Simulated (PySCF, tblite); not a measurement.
# C₇H₁₃GaO: geometry, infrared bands and NMR shifts

What infrared bands and NMR shifts should C₇H₁₃GaO (`C=[C]([GaH][O]C)C1CCC1`) show?

Programs: tblite 0.8.0 and PySCF 2.14.0, with density-fitted response routines of our own. Each step states its level of theory. These are calculated values for one molecule in the gas phase, unless marked as measured. Atoms are numbered from 0 throughout.

### Step 1. The starting structure

22 atoms, charge 0, multiplicity 1; geometry from: force field or distance geometry start.

Bonds of the start (Å): C0–C1 1.33, C1–Ga2 2.16, Ga2–O3 1.98, O3–C4 1.41, C1–C5 1.47, C5–C6 1.48, C6–C7 1.52, C7–C8 1.49, C8–C5 1.52, C0–H9 1.08, C0–H10 1.11, Ga2–H11 1.62, C4–H12 1.11, C4–H13 1.11, C4–H14 1.12, C5–H15 1.12, C6–H16 1.10, C6–H17 1.13, C7–H18 1.11, C7–H19 1.10, C8–H20 1.11, C8–H21 1.11.

### Step 2. Relaxing the molecule with GFN2-xTB

Job settings and geometry (Å):

```
{"job": {"kind": "relax", "xc": "GFN2-xTB", "basis": "xTB"}, "charge": 0, "multiplicity": 1}
C      0.324100     2.063700    -0.980200
C     -0.180300     0.860800    -0.698800
Ga     1.304800    -0.696400    -0.930800
O      3.037200    -0.000000    -1.574800
C      3.651300    -0.131200    -0.309900
C     -1.564800     0.618000    -0.256300
C     -2.288300    -0.558200    -0.800300
C     -1.844800    -1.332200     0.428300
C     -1.634300    -0.024300     1.117300
H      1.354800     2.172300    -1.294400
H     -0.341900     2.945300    -0.895100
H      1.211200    -1.997300    -1.897800
H      3.565500    -1.205700    -0.030600
H      4.720100     0.167400    -0.390500
H      3.088500     0.435900     0.474800
H     -2.155200     1.574300    -0.302700
H     -1.980500    -0.959400    -1.777500
H     -3.399600    -0.393700    -0.697400
H     -2.637000    -1.944500     0.916200
H     -0.959000    -1.932200     0.177300
H     -0.721800     0.071700     1.734000
H     -2.560200     0.285100     1.651000
```

On the command line:

```console
$ OMP_NUM_THREADS=1 python probes_run.py task.json out
```

This one command runs all jobs of the session in turn.

The program printed:

```text
step      E/eV     max force
  0    -728.89655    2.703
  1    -729.18286    1.958
  2    -729.35556    1.726
  3    -729.66286    1.262
  4    -729.77347    1.019
  5    -729.87418    0.671
  6    -729.92337    0.601
  7    -729.96933    0.422
  8    -729.99297    0.378
  9    -730.01493    0.383
 10    -730.03855    0.482
 11    -730.06219    0.419
 12    -730.08219    0.454
 13    -730.10235    0.573
 14    -730.12762    0.574
 15    -730.15915    0.623
 16    -730.19188    0.431
 17    -730.22035    0.468
 18    -730.24397    0.482
 19    -730.26837    0.437
 20    -730.29594    0.421
 21    -730.32093    0.334
 22    -730.34138    0.327
 23    -730.36005    0.320
 24    -730.37854    0.308
 25    -730.39704    0.361
 26    -730.40868    0.500
 27    -730.42933    0.439
 28    -730.44394    0.296
 29    -730.46523    0.216
 30    -730.47351    0.320
 31    -730.48615    0.321
 32    -730.49460    0.230
 33    -730.50129    0.131
 34    -730.50514    0.115
 35    -730.50824    0.135
 36    -730.51050    0.107
 37    -730.51220    0.101
 38    -730.51350    0.068
 39    -730.51457    0.079
 40    -730.51526    0.077
 41    -730.51611    0.067
 42    -730.51698    0.080
 43    -730.51796    0.062
 44    -730.51888    0.065
 45    -730.51978    0.060
 46    -730.52069    0.079
 47    -730.52152    0.072
 48    -730.52206    0.051
 49    -730.52237    0.044
 50    -730.52264    0.041
 51    -730.52296    0.053
 52    -730.52329    0.044
 53    -730.52357    0.050
 54    -730.52381    0.047
 55    -730.52406    0.043
 56    -730.52436    0.043
 57    -730.52466    0.039
 58    -730.52492    0.046
 59    -730.52517    0.045
 60    -730.52542    0.041
 61    -730.52571    0.037
 62    -730.52603    0.041
 63    -730.52641    0.044
 64    -730.52685    0.052
 65    -730.52733    0.047
 66    -730.52784    0.055
 67    -730.52839    0.049
 68    -730.52897    0.048
 69    -730.52954    0.044
 70    -730.53000    0.038
 71    -730.53036    0.036
 72    -730.53070    0.040
 73    -730.53108    0.040
 74    -730.53149    0.050
 75    -730.53189    0.058
 76    -730.53230    0.054
 77    -730.53277    0.050
 78    -730.53327    0.052
 79    -730.53368    0.037
 80    -730.53396    0.031
 81    -730.53415    0.029
 82    -730.53434    0.031
 83    -730.53455    0.030
 84    -730.53478    0.037
 85    -730.53504    0.036
 86    -730.53538    0.039
 87    -730.53584    0.057
 88    -730.53641    0.049
 89    -730.53689    0.043
 90    -730.53734    0.063
 91    -730.53792    0.078
 92    -730.53867    0.070
 93    -730.53941    0.052
 94    -730.53990    0.039
 95    -730.54015    0.032
 96    -730.54035    0.044
 97    -730.54060    0.047
 98    -730.54114    0.037
 99    -730.54149    0.033
100    -730.54176    0.039
101    -730.54200    0.039
102    -730.54232    0.039
103    -730.54275    0.059
104    -730.54324    0.054
105    -730.54372    0.059
106    -730.54418    0.055
107    -730.54475    0.052
108    -730.54540    0.065
109    -730.54631    0.079
110    -730.54737    0.083
111    -730.54852    0.118
112    -730.54965    0.119
113    -730.55077    0.161
114    -730.55255    0.083
115    -730.55520    0.083
116    -730.55701    0.102
117    -730.55860    0.086
118    -730.55994    0.119
119    -730.56100    0.093
120    -730.56226    0.080
121    -730.56338    0.067
122    -730.56449    0.057
123    -730.56525    0.065
124    -730.56598    0.077
125    -730.56661    0.053
126    -730.56727    0.040
127    -730.56785    0.043
128    -730.56808    0.043
129    -730.56841    0.038
130    -730.56865    0.039
131    -730.56891    0.037
132    -730.56923    0.030
133    -730.56965    0.033
134    -730.57006    0.036
135    -730.57054    0.043
136    -730.57103    0.051
137    -730.57161    0.047
138    -730.57227    0.052
139    -730.57300    0.063
140    -730.57374    0.060
141    -730.57457    0.066
142    -730.57534    0.061
143    -730.57599    0.070
144    -730.57665    0.053
145    -730.57735    0.050
146    -730.57788    0.048
147    -730.57857    0.043
148    -730.57905    0.035
149    -730.57929    0.034
150    -730.57950    0.031
151    -730.57967    0.020
152    -730.57980    0.019
153    -730.57990    0.020
154    -730.57999    0.023
155    -730.58008    0.019
156    -730.58015    0.018
157    -730.58020    0.015
158    -730.58025    0.014
159    -730.58030    0.013
160    -730.58034    0.013
161    -730.58038    0.011
162    -730.58041    0.014
163    -730.58045    0.013
164    -730.58049    0.010
165    -730.58051    0.010
166    -730.58053    0.008
```

Along the way: (not every step is listed)

```
step  energy from step 0 (eV)  largest force (eV/Å)
   0                   0.0000                2.7026
   1                  -0.2863                1.9582
   2                  -0.4590                1.7265
   3                  -0.7663                1.2622
   4                  -0.8769                1.0189
   5                  -0.9776                0.6711
   6                  -1.0268                0.6006
   7                  -1.0728                0.4220
   8                  -1.0964                0.3783
  23                  -1.4635                0.3201
  38                  -1.6169                0.0679
  53                  -1.6270                0.0503
  68                  -1.6324                0.0483
  83                  -1.6380                0.0296
  98                  -1.6446                0.0368
 113                  -1.6542                0.1609
 128                  -1.6715                0.0426
 143                  -1.6794                0.0702
 158                  -1.6837                0.0144
 161                  -1.6838                0.0114
 162                  -1.6839                0.0142
 163                  -1.6839                0.0130
 164                  -1.6839                0.0103
 165                  -1.6840                0.0102
 166                  -1.6840                0.0081
```

Close pairs (by a distance rule), those that changed most:

```
   bond  before (Å)  after (Å)  change (Å)
 Ga2–O3       1.975      1.713      -0.262
 C1–Ga2       2.164      2.040      -0.125
Ga2–H11       1.624      1.560      -0.064
  C5–C6       1.484      1.543      +0.058
  C7–C8       1.493      1.534      +0.041
 C6–H17       1.128      1.088      -0.040
 C5–H15       1.125      1.093      -0.032
 C4–H14       1.120      1.093      -0.027
```

The final coordinates are the input of the step that follows.

### Step 3. Vibrational analysis with GFN2-xTB

Job settings and geometry (Å):

```
{"job": {"kind": "ir", "xc": "GFN2-xTB", "basis": "xTB"}, "charge": 0, "multiplicity": 1}
C      0.272752     2.185612    -0.686309
C     -0.187915     0.969215    -0.434672
Ga     1.107622    -0.600360    -0.300530
O      2.805632    -0.486986    -0.492573
C      4.136833    -0.075267    -0.692119
C     -1.627202     0.632012    -0.235119
C     -2.111697    -0.560600    -1.085051
C     -2.369214    -1.376036     0.188031
C     -1.902972    -0.189597     1.040927
H      1.334224     2.360091    -0.821735
H     -0.365214     3.056529    -0.768759
H      0.793624    -2.100684    -0.010104
H      4.813821    -0.845138    -0.311234
H      4.331401     0.069574    -1.758490
H      4.338291     0.861952    -0.166449
H     -2.247481     1.526687    -0.329988
H     -1.327446    -0.972270    -1.731157
H     -2.994628    -0.357892    -1.687560
H     -3.408701    -1.660843     0.339448
H     -1.742433    -2.263427     0.281647
H     -0.997849    -0.385718     1.627360
H     -2.661858     0.232534     1.696395
```

The program printed:

```text
mode    cm-1     km/mol
  1      28.9      0.11
  2      41.5      0.01
  3      65.9      0.14
  4      66.4      0.13
  5      82.0      0.20
  6     115.4     12.20
  7     135.4      6.09
  8     164.1      4.70
  9     186.0     18.05
 10     261.7     12.48
 11     319.2     41.67
 12     398.0      4.76
 13     443.2     40.97
 14     468.3     25.30
 15     471.8     32.19
 16     601.6     85.36
 17     704.1      0.36
 18     747.5      0.75
 19     776.2      2.89
 20     812.1      0.10
 21     870.4      0.65
 22     900.5     28.30
 23     992.1      0.28
 24    1013.6      4.50
 25    1027.2      0.41
 26    1044.2      0.00
 27    1070.2      0.00
 28    1100.5      9.57
 29    1111.2    235.60
 30    1136.2      3.64
 31    1136.8      2.01
 32    1166.7      7.05
 33    1182.5      0.11
 34    1191.4     13.58
 35    1215.2      0.05
 36    1242.0      0.09
 37    1251.4      1.10
 38    1261.6      0.40
 39    1279.2      2.61
 40    1397.2      0.57
 41    1414.4      2.12
 42    1451.9      1.38
 43    1452.7      0.35
 44    1474.9      5.45
 45    1483.3      0.89
 46    1484.9      1.99
 47    1615.5    552.36
 48    1664.3     14.90
 49    2897.4     31.68
 50    2900.7     58.39
 51    2934.5     45.99
 52    2936.4     40.53
 53    2939.2     65.62
 54    2949.5     50.77
 55    2977.0     19.09
 56    3003.4     19.51
 57    3009.2     39.54
 58    3012.6     19.66
 59    3017.2     86.86
 60    3037.6     78.34
```

Which atoms move in the most intense modes:

```
cm⁻¹  km/mol                         atoms
 602    85.4                      H11 96 %
1111   235.6              O3 56 %, C4 41 %
1616   552.4                      H11 91 %
2901    58.4            H20 76 %, H16 15 %
2939    65.6                      H15 91 %
2950    50.8  H12 40 %, H14 31 %, H13 27 %
3017    86.9  H18 42 %, H17 26 %, H21 24 %
3038    78.3             H10 78 %, H9 13 %
```

### Step 4. Nuclear shieldings: PBE0/pcSseg-1

The job, as its differences from that of step 3:

```diff
@@ -1,2 +1,2 @@
-{"job": {"kind": "ir", "xc": "GFN2-xTB", "basis": "xTB"}, "charge": 0, "multiplicity": 1}
+{"job": {"kind": "nmr", "xc": "PBE0", "basis": "pcSseg-1"}, "charge": 0, "multiplicity": 1}
 C      0.272752     2.185612    -0.686309
```

Level: GIAO PBE0/pcSseg-1 NMR shielding, non-relativistic, gas phase.

The program printed:

```text
coarse grid: 80992 points
cycle   1  E = -2273.4752292880  dE =  5.393e-01  |g| = 1.249e+00  |ddm| = 4.388e+00
cycle   2  E = -2272.9765390701  dE =  4.987e-01  |g| = 2.034e+00  |ddm| = 2.029e+00
cycle   3  E = -2273.6442244064  dE = -6.677e-01  |g| = 3.979e-01  |ddm| = 1.564e+00
cycle   4  E = -2273.6728103407  dE = -2.859e-02  |g| = 9.872e-02  |ddm| = 3.221e-01
cycle   5  E = -2273.6740198680  dE = -1.210e-03  |g| = 3.303e-02  |ddm| = 9.766e-02
cycle   6  E = -2273.6742356203  dE = -2.158e-04  |g| = 1.284e-02  |ddm| = 3.521e-02
cycle   7  E = -2273.6742754070  dE = -3.979e-05  |g| = 3.050e-03  |ddm| = 1.324e-02
cycle   8  E = -2273.6742773812  dE = -1.974e-06  |g| = 7.666e-04  |ddm| = 3.198e-03
final grid: 172792 points
cycle   9  E = -2273.6743294846  dE = -4.816e-08  |g| = 9.835e-04  |ddm| = 3.217e-03
cycle  10  E = -2273.6743291953  dE =  2.893e-07  |g| = 1.464e-03  |ddm| = 2.131e-03
cycle  11  E = -2273.6743297164  dE = -5.211e-07  |g| = 2.358e-04  |ddm| = 1.358e-03
cycle  12  E = -2273.6743297287  dE = -1.233e-08  |g| = 1.239e-05  |ddm| = 1.659e-04
cycle  13  E = -2273.6743297288  dE = -2.547e-11  |g| = 7.508e-06  |ddm| = 2.000e-05
converged SCF energy = -2273.6743297288

GIAO shielding tensors (ppm)
atom      isotropic    diamagn.    paramagn.     s11        s22        s33       span
  0 C       60.530     254.442    -193.911    -42.391     75.831    148.152    190.543
  1 C        9.987     263.517    -253.530    -88.147    -10.257    128.364    216.510
  2 Ga    1425.118    2642.481   -1217.363   1281.767   1330.128   1663.460    381.694
  3 O      259.864     405.125    -145.262    154.631    206.909    418.051    263.420
  4 C      125.664     237.771    -112.106     94.845     98.878    183.269     88.425
  5 C      143.965     248.151    -104.186    134.664    143.243    153.989     19.325
  6 C      154.600     252.595     -97.995    134.494    151.012    178.294     43.799
  7 C      169.165     251.315     -82.150    161.160    164.560    181.775     20.615
  8 C      154.678     250.234     -95.556    134.667    150.918    178.450     43.783
  9 H       26.281      32.608      -6.327     23.231     24.294     31.319      8.089
 10 H       26.034      31.718      -5.684     23.424     24.662     30.016      6.592
 11 H       25.800      29.667      -3.867     18.353     22.436     36.610     18.257
 12 H       27.028      26.231       0.796     22.615     24.751     33.718     11.103
 13 H       27.209      27.149       0.060     22.874     24.733     34.018     11.143
 14 H       27.155      28.345      -1.190     22.641     24.950     33.874     11.233
 15 H       28.891      34.022      -5.132     25.261     28.454     32.957      7.695
 16 H       30.001      31.423      -1.422     26.827     29.932     33.244      6.416
 17 H       29.019      30.845      -1.825     26.122     26.516     34.420      8.298
 18 H       29.574      29.250       0.324     26.219     26.443     36.059      9.839
 19 H       29.323      30.318      -0.995     25.304     28.506     34.157      8.853
 20 H       30.015      31.531      -1.516     26.858     29.895     33.292      6.434
 21 H       29.027      31.004      -1.976     26.127     26.522     34.432      8.305
```

Run time: 1.9 min. Hardware: 1 thread of Arm Neoverse N1, shared host; peak memory 1.1 GiB.

The references, computed at this level on geometries of the same kind, shield at (ppm): 1H TMS 31.72, 13C TMS 186.9, 17O H2O 336.1. Their shielding less the atom's gives the shift. The references are single molecules in the gas phase, so shifts against H2O, NH3, PH3, H3PO4 or CFCl3 are not on the usual liquid scales and can be off by tens of ppm. Atoms listed in one row are averaged.

```
        atoms                              environment  σ (ppm)  δ (ppm)
           C1          fully substituted alkene carbon     10.0    176.9
           C0                     terminal =CH2 carbon     60.5    126.4
           C4                methyl carbon bonded to O    125.7     61.3
           C5                           allylic sp3 CH    144.0     43.0
       C6, C8                        sp3 CH2 in a ring    154.6     32.3
           C7                        sp3 CH2 in a ring    169.2     17.8
          H11          hydrogen on a Ga bonded to C, O    25.80     5.92
          H10       hydrogen on a terminal =CH2 carbon    26.03     5.68
           H9       hydrogen on a terminal =CH2 carbon    26.28     5.44
H12, H13, H14  hydrogen on a methyl carbon bonded to O    27.13     4.59
          H15            hydrogen on an allylic sp3 CH    28.89     2.83
     H17, H21         hydrogen on an sp3 CH2 in a ring    29.02     2.69
          H19         hydrogen on an sp3 CH2 in a ring    29.32     2.39
          H18         hydrogen on an sp3 CH2 in a ring    29.57     2.14
     H16, H20         hydrogen on an sp3 CH2 in a ring    30.01     1.71
          Ga2                     Ga bonded to C, O, H     1425        –
           O3                   oxygen bonded to C, Ga    259.9     76.2
```

The run also stored atomic charges by several schemes (e):

```
 atoms  Mulliken    IAO  Hirshfeld  ESP fit
    C0     -0.09  -0.30      -0.11    -0.47
    C1     -0.54  -0.23      -0.10    -0.26
   Ga2      0.87   0.72       0.47     0.84
    O3     -0.78  -0.59      -0.30    -0.50
    C4      0.04  -0.18      -0.04    -0.12
    C5     -0.27  -0.11      -0.03     0.20
C6, C8     -0.16  -0.26      -0.07    -0.23
    C7     -0.21  -0.27      -0.07    -0.08
```

Mayer bond orders: C0–C1 2.00, C1–Ga2 0.70, Ga2–O3 0.86, O3–C4 0.89, C1–C5 0.97, C5–C6 1.00, C6–C7 1.05, C7–C8 1.05, C8–C5 1.00.

Ring of atoms C5, C6, C7, C8: NICS(0) 2.4, NICS(1) 0.9, NICS(1)zz 2.5 ppm (means of both faces).

### Step 5. What came out

```
                                                               quantity                                                     value
                              strongest single infrared mode (GFN2-xTB)                                     1616 cm⁻¹, 552 km/mol
                                           zero-point energy (GFN2-xTB)                                            110.3 kcal/mol
13C shifts against TMS (PBE0/pcSseg-1, means over atoms taken as alike)                  176.9, 126.4, 61.3, 43.0, 32.3, 17.8 ppm
 1H shifts against TMS (PBE0/pcSseg-1, means over atoms taken as alike)  5.92, 5.68, 5.44, 4.59, 2.83, 2.69, 2.39, 2.14, 1.71 ppm
                                 17O shifts against H2O (PBE0/pcSseg-1)                                                  76.2 ppm
                                       shieldings of Ga (PBE0/pcSseg-1)                                            Ga2 1425.1 ppm
```

In words: Over 166 steps the energy fell by 1.684 eV; of the close pairs, Ga2–O3 changed most, 1.975 to 1.713 Å. All 60 modes are real, so the xTB geometry is a minimum. The strongest single mode, at 1616 cm⁻¹, moves mainly H11. Unscaled tight-binding wavenumbers are off by several per cent, some by more. Its intensities can rank the bands wrongly. At PBE0/pcSseg-1: The widest tensor belongs to Ga2: span 382 ppm, with a paramagnetic part of -1217 ppm. Spin-orbit coupling is left out, which matters for shieldings and couplings at and beside the heavy atoms.
